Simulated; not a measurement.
# CH8GeSi2, SMILES [SiH3][GeH]1[CH2][SiH2]1: energies of removing a hydrogen

With the program through its Python package.

At the Python prompt:
```pycon
>>> import dft as az
>>> def energy(molecule, charge=0, unpaired=0):
...     calc = molecule.calculation().basis(gaussian="def2-SVP").functional("B3LYP")
...     if charge:
...         calc = calc.charge(charge)
...     if unpaired:
...         calc = calc.spin("collinear", total=unpaired)
...     report = calc.run().report
...     if report["published_state_doubts"]:
...         print("  doubts:", report["published_state_doubts"])
...     return report["free_energy_ev"]
...
>>> GEOMETRY = """
... Si   -1.75970    0.93940    0.55490
... Ge    0.28320    0.79940   -0.42000
... C     1.26290   -0.56730    0.48140
... Si    0.95620   -1.38390   -1.08200
... H    -2.59100    1.99000   -0.19570
... H    -1.66490    1.39600    1.95050
... H    -2.46320   -0.31390    0.47000
... H     1.24320    2.04660   -0.65790
... H     0.77460   -0.97370    1.41890
... H     2.37460   -0.32370    0.62660
... H    -0.29100   -2.29320   -1.02280
... H     1.95220   -1.37090   -2.08990
... """
>>> def without(molecule, index):
...     rest = az.Crystal.molecule()
...     for i, site in enumerate(molecule.cartesian_sites):
...         if i != index:
...             rest = rest.atom(site.symbol, site.position_ang)
...     return rest
...
>>> ch8gesi2 = az.Crystal.molecule()
>>> for line in GEOMETRY.strip().splitlines():
...     symbol, *xyz = line.split()
...     ch8gesi2 = ch8gesi2.atom(symbol, [float(v) for v in xyz])
...
>>> whole = energy(ch8gesi2, 0)

>>> hydrogen = energy(az.Crystal.molecule().atom("H", (0, 0, 0)), 0, 1)
>>> print(f"E(molecule) = {whole:.5f} eV, E(H) = {hydrogen:.5f} eV")
E(molecule) = -73428.61578 eV, E(H) = -13.63995 eV
>>> for index in [6, 7, 9]:
...     radical = energy(without(ch8gesi2, index), 0, 1)
...     print(f"H{index}: homolysis {96.485332 * (radical + hydrogen - whole):.1f} kJ/mol")
...
H6: homolysis 379.9 kJ/mol
H7: homolysis 333.4 kJ/mol
H9: homolysis 439.6 kJ/mol
```

What to keep in mind:
- These settings explore the input space; basis and method may be short of convergence.
- The geometry is a force-field or estimated start, not a minimum of this method, and the basis set is short of its limit. All parts are taken at fixed geometry, without zero-point energy.
- b3lyp holds the VWN-RPA fit, as in Gaussian; the form of ORCA and Turbomole is b3lyp5.
- It ran for 36 s on 1 thread of Arm Neoverse V2, with other jobs on the host, peak memory 0.46 GiB.

(Lines on the test bed's own set-up are left out of the output.)
